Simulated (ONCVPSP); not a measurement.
# Pseudopotential generation for N: ONCV, PBE

Task: generate the file, and judge it by its errors in other configurations, its logarithmic derivatives, its ghosts and its cutoff.

Method: ONCVPSP 4.0.1.1 (patched build), PBE, scalar-relativistic.

**1. Settings**

The settings as typed:

* element: nitrogen (N, Z = 7)
* type: optimised norm-conserving Vanderbilt (ONCV)
* frozen core: [He]
* valence charge: 5
* reference configuration: 2s2 2p3
* partial waves: 2s: rc 0.84 bohr, ncon 4, nbas 7, qcut 7.6 1/bohr, 1 projector; 2p: rc 2.35 bohr, ncon 5, nbas 9, qcut 6.7 1/bohr, 2 projectors, debl 2.3 Ha; d scattering state at 0.35 Ha: rc 2.45 bohr, ncon 4, nbas 8, qcut 3.3 1/bohr, 3 projectors, debl 2.4 Ha
* local potential: polynomial inside 0.75 bohr (lpopt 1, dvloc0 0 Ha)
* core correction: Teter function fitted to the true core (icmod 2), fcfact 0.55

**2. The generation run**

The input, N.dat:

```
# ATOM AND REFERENCE CONFIGURATION
# atsym  z   nc   nv     iexc    psfile
  N 7.00    1    2        4      upf
#
#   n    l    f
    1    0    2.00
    2    0    2.00
    2    1    3.00
#
# PSEUDOPOTENTIAL AND OPTIMIZATION
# lmax
    2
#
#   l,   rc,      ep,       ncon, nbas, qcut
    0    0.84    0.00    4    7    7.60
    1    2.35    0.00    5    9    6.70
    2    2.45    0.35    4    8    3.30
#
# LOCAL POTENTIAL
# lloc, lpopt,  rc(5),   dvloc0
    4    1    0.75    0.00
#
# VANDERBILT-KLEINMAN-BYLANDER PROJECTORs
# l, nproj, debl
    0    1    0.30
    1    2    2.30
    2    3    2.40
#
# MODEL CORE CHARGE
# icmod, fcfact, rcfact
    2    0.55    0.70
#
# LOG DERIVATIVE ANALYSIS
# epsh1, epsh2, depsh
   -2.00    5.00    0.02
#
# OUTPUT GRID
# rlmax, drl
    6.00    0.01
#
# TEST CONFIGURATIONS
# ncnf
    4
# nvcnf
#   n    l    f
    2
    2    0    2.00
    2    1    2.00
#
    2
    2    0    2.00
    2    1    1.00
#
    2
    2    0    2.00
    2    1    0.00
#
    2
    2    0    1.00
    2    1    3.00
#
```

Run with:

```sh
$ oncvpsp.x < N.dat > N.out
```

The output, N.out (without the consistency checks and plot data):

```text
ONCVPSP  (Optimized Norm-Conservinng Vanderbilt PSeudopotential)
scalar-relativistic version 4.0.1.1, modified

#   n    l    f        energy (Ha)
    1    0    2.00    -1.4138222E+01
    2    0    2.00    -6.8290674E-01
    2    1    3.00    -2.6054783E-01

Reference configufation results
  iterations    23
  all-electron total energy (Ha)   -5.44530351D+01

Begin loop to  construct optimized pseudo wave functions
and semi-local pseudopoentials for all angular momenta

Calculating optimized projector #   1

 for l=   0

    Fraction of norm inside rc  0.207921
    Optimizing pswf for qcut=   7.60 a_B^-1,  ecut=  28.89 Ha
    Residual kinetic energy error=  1.16D-03 Ha

    Energy error per electron        Cutoff
         Ha          eV             Ha
         0.01000     0.27211       19.68
         0.00100     0.02721       29.64
         0.00010     0.00272       73.95
         0.00001     0.00027      143.51

   Wellstate for l =  1  n =  5
     eigenvalue =   2.0395
     asymptotic potential =   2.5395
     half-point radius =  4.9667

Calculating optimized projector #   1

 for l=   1

    Fraction of norm inside rc  0.862826
    Optimizing pswf for qcut=   6.69 a_B^-1,  ecut=  22.41 Ha
    Residual kinetic energy error=  3.90D-07 Ha

    Energy error per electron        Cutoff
         Ha          eV             Ha
         0.01000     0.27211       11.38
         0.00100     0.02721       14.85
         0.00010     0.00272       17.58
         0.00001     0.00027       19.61

Calculating optimized projector #   2

 for l=   1

    Fraction of norm inside rc  0.195343
    Optimizing pswf for qcut=   6.69 a_B^-1,  ecut=  22.41 Ha
    Residual kinetic energy error=  1.40D-05 Ha

    Energy error per electron        Cutoff
         Ha          eV             Ha
         0.01000     0.27211       13.34
         0.00100     0.02721       17.16
         0.00010     0.00272       20.02
         0.00001     0.00027       24.28

   Wellstate for l =  2  n =  3
     eigenvalue =   0.3500
     asymptotic potential =   0.8500
     half-point radius =  5.5946

   Wellstate for l =  2  n =  5
     eigenvalue =   2.7500
     asymptotic potential =   3.2500
     half-point radius =  4.0659

   Wellstate for l =  2  n =  7
     eigenvalue =   5.1500
     asymptotic potential =   5.6500
     half-point radius =  4.5069

Calculating optimized projector #   1

 for l=   2

    Fraction of norm inside rc  0.126195
    Optimizing pswf for qcut=   3.30 a_B^-1,  ecut=   5.46 Ha
    Residual kinetic energy error=  2.25D-04 Ha

    Energy error per electron        Cutoff
         Ha          eV             Ha
         0.01000     0.27211        1.67
         0.00100     0.02721        4.02
         0.00010     0.00272        6.97
         0.00001     0.00027       33.28

Calculating optimized projector #   2

 for l=   2

    Fraction of norm inside rc  0.245788
    Optimizing pswf for qcut=   3.30 a_B^-1,  ecut=   5.46 Ha
    Residual kinetic energy error=  7.86D-02 Ha

    Energy error per electron        Cutoff
         Ha          eV             Ha
         0.01000     0.27211        7.90
         0.00100     0.02721       27.75
         0.00010     0.00272       47.88
         0.00001     0.00027       53.85

Calculating optimized projector #   3

 for l=   2

    Fraction of norm inside rc  0.159241
    Optimizing pswf for qcut=   3.30 a_B^-1,  ecut=   5.46 Ha
    Residual kinetic energy error=  1.19D+00 Ha

    Energy error per electron        Cutoff
         Ha          eV             Ha
         0.01000     0.27211       10.56
         0.00100     0.02721       19.20
         0.00010     0.00272       46.09
         0.00001     0.00027       65.17

Construct Vanderbilt / Kleinmman-Bylander projectors

B matrix Hermiticity error, ll=   1
   1   2    3.7697E-05

  Orthonormal projector coefficients -1.5734E+00 -9.7100E-01

B matrix Hermiticity error, ll=   2
   1   2   -1.3741E-05
   1   3    3.7598E-05
   2   3   -7.1628E-05

  Orthonormal projector coefficients -2.5996E+00  1.6469E+00 -1.0060E+00

Model core correction analysis
  based on d2Exc/dn_idn_j

d2excae - all-electron derivatives

   -5.195951D-02   -4.408260D-02
   -4.408555D-02   -4.150166D-02

d2excps - pseudofunction derivatives with no core correction

   -5.088860D-02   -4.579529D-02
   -4.579693D-02   -4.240162D-02

rms 2nd derivative error    1.398111E-03

amplitude prefactor, scale prefactor
   10.9609    1.1887

d2excps - pseudofunction derivatives with core correction

   -5.084365D-02   -4.601203D-02
   -4.601340D-02   -4.270806D-02

rms 2nd derivative error    1.592157E-03

Pseudoatom total energy   -9.516922

Diagnostic tests using Vanderbilt-Kleinman-Bylander pseudopotentials
  1 or more projectors used as specified by nproj input data

   l    rcore       rmatch      e in        delta e   norm test  slope test

   0   0.8431108   0.8687094  -0.6829067  -0.0000074   1.0000026   0.9999805

   1   2.3590509   2.4306768  -0.2605478  -0.0000003   1.0000161   1.0000189
   1   2.3590509   2.4306768   2.0394522   0.0000049   1.0000333   1.0000333

   2   2.4599325   2.5346213   0.3500000   0.0000020   1.0000198   1.0000198
   2   2.4599325   2.5346213   2.7500000   0.0000246   1.0000576   1.0000576
   2   2.4599325   2.5346213   5.1500000   0.0000010   1.0002711   1.0002711

 Testing for bound ghosts
   n   l    E NL Schr. Eq   E Basis Diag.   E Cutoff

   1   0       -0.682914       -0.572634    174.90

   2   1       -0.260548       -0.260352     71.04

 Testing for highly-localized positive-energy ghosts
       l    <radius>/rc     E Basis Diag.   E Cutoff

Test configuration 0

   n   l     f        eae           eps        diff
   1   0  2.0000  -14.13822183
   2   0  2.0000   -0.68290674   -0.68291410   -7.36D-06
   2   1  3.0000   -0.26054783   -0.26054812   -2.88D-07

    Total energies and differences
      AE_ref= -5.44530351D+01  AE_tst= -5.44530351D+01  dif=  0.00D+00
      PS_ref= -9.51692247D+00  PS_tst= -9.51692247D+00  dif=  2.13D-14
      PSP excitation error= -2.13D-14

Test configuration 1

   n   l     f        eae           eps        diff
   1   0  2.0000  -14.76144207
   2   0  2.0000   -1.19296401   -1.19046556    2.50D-03
   2   1  2.0000   -0.76027961   -0.75215115    8.13D-03

    Total energies and differences
      AE_ref= -5.44530351D+01  AE_tst= -5.39535657D+01  dif=  4.99D-01
      PS_ref= -9.51692247D+00  PS_tst= -9.02038006D+00  dif=  4.97D-01
      PSP excitation error=  2.93D-03

Test configuration 2

   n   l     f        eae           eps        diff
   1   0  2.0000  -15.57681778
   2   0  2.0000   -1.80659260   -1.79119141    1.54D-02
   2   1  1.0000   -1.37852229   -1.34337677    3.51D-02

    Total energies and differences
      AE_ref= -5.44530351D+01  AE_tst= -5.28932188D+01  dif=  1.56D+00
      PS_ref= -9.51692247D+00  PS_tst= -7.97961310D+00  dif=  1.54D+00
      PSP excitation error=  2.25D-02

Test configuration 3

   n   l     f        eae           eps        diff
   1   0  2.0000  -16.56788995
   2   0  2.0000   -2.50354763   -2.45722495    4.63D-02

    Total energies and differences
      AE_ref= -5.44530351D+01  AE_tst= -5.11629894D+01  dif=  3.29D+00
      PS_ref= -9.51692247D+00  PS_tst= -6.31003308D+00  dif=  3.21D+00
      PSP excitation error=  8.32D-02

Test configuration 4

   n   l     f        eae           eps        diff
   1   0  2.0000  -14.76836705
   2   0  1.0000   -1.19709704   -1.20337537   -6.28D-03
   2   1  3.0000   -0.76390853   -0.76445645   -5.48D-04

    Total energies and differences
      AE_ref= -5.44530351D+01  AE_tst= -5.35206244D+01  dif=  9.32D-01
      PS_ref= -9.51692247D+00  PS_tst= -8.58175875D+00  dif=  9.35D-01
      PSP excitation error= -2.75D-03
```

Wall time 4.2 s (1 thread of Neoverse-N1, shared host).

All-electron and pseudo partial waves u(r) = r·R(r), from the program's wave files:

```csv
r (bohr),2s AE,2s PS
0.123,-0.3874,0.0802
0.245,-0.1912,0.1848
0.368,0.1309,0.3218
0.490,0.4208,0.4839
0.613,0.6409,0.6517
0.735,0.7847,0.7851
0.858,0.8647,0.8647
0.980,0.8940,0.8940
1.103,0.8872,0.8872
1.225,0.8559,0.8560
1.348,0.8087,0.8087
1.470,0.7529,0.7529
1.593,0.6925,0.6925
1.715,0.6316,0.6316
1.838,0.5715,0.5715
1.960,0.5145,0.5145
2.083,0.4607,0.4607
2.205,0.4112,0.4112
2.328,0.3656,0.3656
2.450,0.3245,0.3245
2.573,0.2871,0.2871
2.695,0.2538,0.2538
2.818,0.2237,0.2237
2.940,0.1972,0.1972
3.063,0.1734,0.1734
3.185,0.1525,0.1525
```

Densities times 4π (e/bohr³); a dash where the program caps the true core:

```csv
r (bohr),pseudo valence,true core,model core
0.123,1.089,–,40.2
0.368,3.179,17.89,11.82
0.613,5.016,0.8097,0.6749
0.858,4.633,0.04029,1.646e-05
1.103,3.046,0.002125,4.022e-05
1.348,1.705,0.0001167,1.34e-05
1.593,0.9085,6.647e-06,3.437e-06
1.838,0.4904,4e-07,0
2.083,0.2714,0,0
2.328,0.1527,0,0
2.573,0.08712,0,0
2.818,0.05044,0,0
3.063,0.02965,0,0
```

**3. The configuration tests of the same run**

Excitation and ionisation energies from 2s2 2p3, with the error of the potential.

| valence configuration | charge | ΔE all-electron (eV) | error AE − PS (meV) |
| --- | --- | --- | --- |
| 2s2 2p2 | +1 | 13.591 | +80 |
| 2s2 2p1 | +2 | 42.445 | +612 |
| 2s2 2p0 | +3 | 89.528 | +2264 |
| 2s1 2p3 | +1 | 25.372 | -75 |

**4. Logarithmic derivatives**

Taken from the files of the generation run. The phase is arctan(r·R′/R) of the radial function R, unwrapped, with energies in Ha. A pole is an energy at which the radial function vanishes at the test radius. The pseudo phase is shifted by a multiple of π to meet the all-electron one at the reference energy. Levels narrower than the energy grid can be missing from the poles. The last column is the largest difference on the grid between −0.5 and +0.5 Ha.

| channel | radius (bohr) | reference (Ha) | poles AE | poles PS | window around the reference with phases within 0.05 rad (Ha) | largest difference near zero (rad) |
| --- | --- | --- | --- | --- | --- | --- |
| s | 0.85 | -0.68 | none | none | the whole range | 0.003 |
| p | 2.39 | -0.26 | -0.07, 2.62 | -0.07, 2.62 | below 4.2 | 0.000 |
| d | 2.49 | 0.35 | 1.72 | 1.72 | the whole range | 0.000 |

Phases (rad) along the scan:

```csv
E (Ha),s AE,s PS,d AE,d PS
-1.98,0.021,0.015,1.341,1.341
-1.62,-0.130,-0.134,1.317,1.317
-1.26,-0.283,-0.285,1.283,1.283
-0.90,-0.430,-0.430,1.234,1.234
-0.54,-0.566,-0.566,1.154,1.154
-0.18,-0.689,-0.689,1.003,1.003
0.18,-0.796,-0.798,0.619,0.619
0.54,-0.889,-0.893,-0.404,-0.404
0.90,-0.970,-0.976,-1.143,-1.143
1.26,-1.039,-1.048,-1.405,-1.405
1.62,-1.099,-1.111,-1.540,-1.540
1.98,-1.151,-1.165,-1.646,-1.646
2.34,-1.197,-1.214,-1.779,-1.779
2.70,-1.238,-1.257,-2.092,-2.092
3.06,-1.273,-1.296,-3.504,-3.504
3.42,-1.305,-1.331,-4.328,-4.328
3.78,-1.334,-1.363,-4.516,-4.516
4.14,-1.360,-1.393,-4.600,-4.600
4.50,-1.384,-1.421,-4.652,-4.652
4.86,-1.405,-1.447,-4.692,-4.692
```

**5. Convergence and ghost test**

From the same output: the cutoffs (Ha) at which the residual kinetic energy of the hardest occupied pseudo-wave falls to 1 and 0.1 mHa per electron are 30 Ha and 74 Ha.

The program's own ghost test: no bound ghost flagged; no localised positive-energy state flagged.

Cutoff (Ha) at which the first wave of each channel reaches a given error (Ha per electron):

```csv
error,s,p,d
1.0e-02,19.7,11.4,1.7
3.2e-03,24.7,13.2,2.9
1.0e-03,29.6,14.8,4.0
3.2e-04,50.6,16.2,5.2
1.0e-04,73.9,17.6,7.0
3.2e-05,125.9,18.6,19.4
1.0e-05,143.5,19.6,33.3
```

**6. Summary of results**

| quantity | value |
| --- | --- |
| cutoffs for 1 and 0.1 mHa per electron, occupied waves | 30 Ha and 74 Ha |
| bound ghosts | none found |
| GHOST(+) flags | none at low energy |
| largest test error (AE − PS) | +2264 meV, for 2s2 2p0 |
| largest phase difference near zero energy, channels read | 0.003 rad |
| rms error of d²Exc/dn², without and with the model core | 1.40 and 1.59 mHa |

The worst unpolarised test, 2s2 2p0, is off by 2264 meV on 89.5 eV; by total energies transferability rates as poor. That test lies far up in energy; among those under 40 eV, nearer to bonding, the largest error is 80 meV. It counts as of middling hardness, with 30 Ha needed at the looser tolerance. At the looser tolerance the 2s wave is the slowest; 2p needs 15 Ha. The program's ghost test flags no bound state. Near zero energy the phases of the channels with partial waves agree within 0.003 rad. All of this concerns the isolated atom, not yet a solid.
